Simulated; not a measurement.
# ScAl3: the cost of one run

Program: an electronic-structure code. Level of theory: DFT PBE, scalar-relativistic, plane waves, PAW. These are calculated values, not measurements.

## (1) The system as given

Symmetry: R-3c, No. 167, trigonal system. The conventional cell has a = 5.811 Å, b = 5.811 Å, c = 14.669 Å, α = 90.00°, β = 90.00°, γ = 120.00°. Around Sc (site symmetry -3) lie 6 Al at 2.12 Å. Al (site symmetry 2) is surrounded by 2 Sc at 2.12 Å.

Coordinates:

```
Sc Al
1.0
     2.90547    1.67748    4.88958
    -2.90547    1.67748    4.88958
     0.00000   -3.35495    4.88958
Sc Al
2 6
Direct
  0.50000 0.50000 0.50000
  0.00000 0.00000 0.00000
  0.17750 0.32250 0.75000
  0.75000 0.17750 0.32250
  0.32250 0.75000 0.17750
  0.82250 0.67750 0.25000
  0.25000 0.82250 0.67750
  0.67750 0.25000 0.82250
```

This is candidate A: AlF3 type (R-3c, No. 167).

(A quick probe on a coarse mesh, which set the mesh and smearing, is not shown.)

## (3) Coarse relaxation (candidate A)

Input file input.yaml:

```yaml
crystal:
  lattice:
    - [2.9054742672, 1.6774763502, 4.8895756646]
    - [-2.9054742672, 1.6774763502, 4.8895756646]
    - [0.0, -3.3549527005, 4.8895756646]
  atoms:
    - { symbol: Sc, position: [0.5, 0.5, 0.5] }
    - { symbol: Sc, position: [0.0, 0.0, 0.0] }
    - { symbol: Al, position: [0.1775, 0.3225, 0.75] }
    - { symbol: Al, position: [0.75, 0.1775, 0.3225] }
    - { symbol: Al, position: [0.3225, 0.75, 0.1775] }
    - { symbol: Al, position: [0.8225, 0.6775, 0.25] }
    - { symbol: Al, position: [0.25, 0.8225, 0.6775] }
    - { symbol: Al, position: [0.6775, 0.25, 0.8225] }
basis:
  ecutwfc: 420
kpoints:
  mp_grid: { grid: [6, 6, 6] }
hamiltonian:
  xc: pbe
scf:
  occupations: { method: gaussian, width: 0.1 }
  lower_state_search: "off"
output:
  forces: true
  stress: true
  eigenvalues: true
relax:
  adjacent_minimum: "off"
  f_tol: 0.04
  max_steps: 70
  cell: { stress_tol: 0.4 }
```

Command:

```sh
> dft run input.yaml --threads 1 --pin off --max-ram 2560MiB --backend cpu --events-out ev --progress --plain --runs-dir out
```

What time and memory should one allow on 1 thread of Intel Xeon 6975P-C (Granite Rapids), shared host?

About 1.9 min, with a peak of 0.48 GiB.
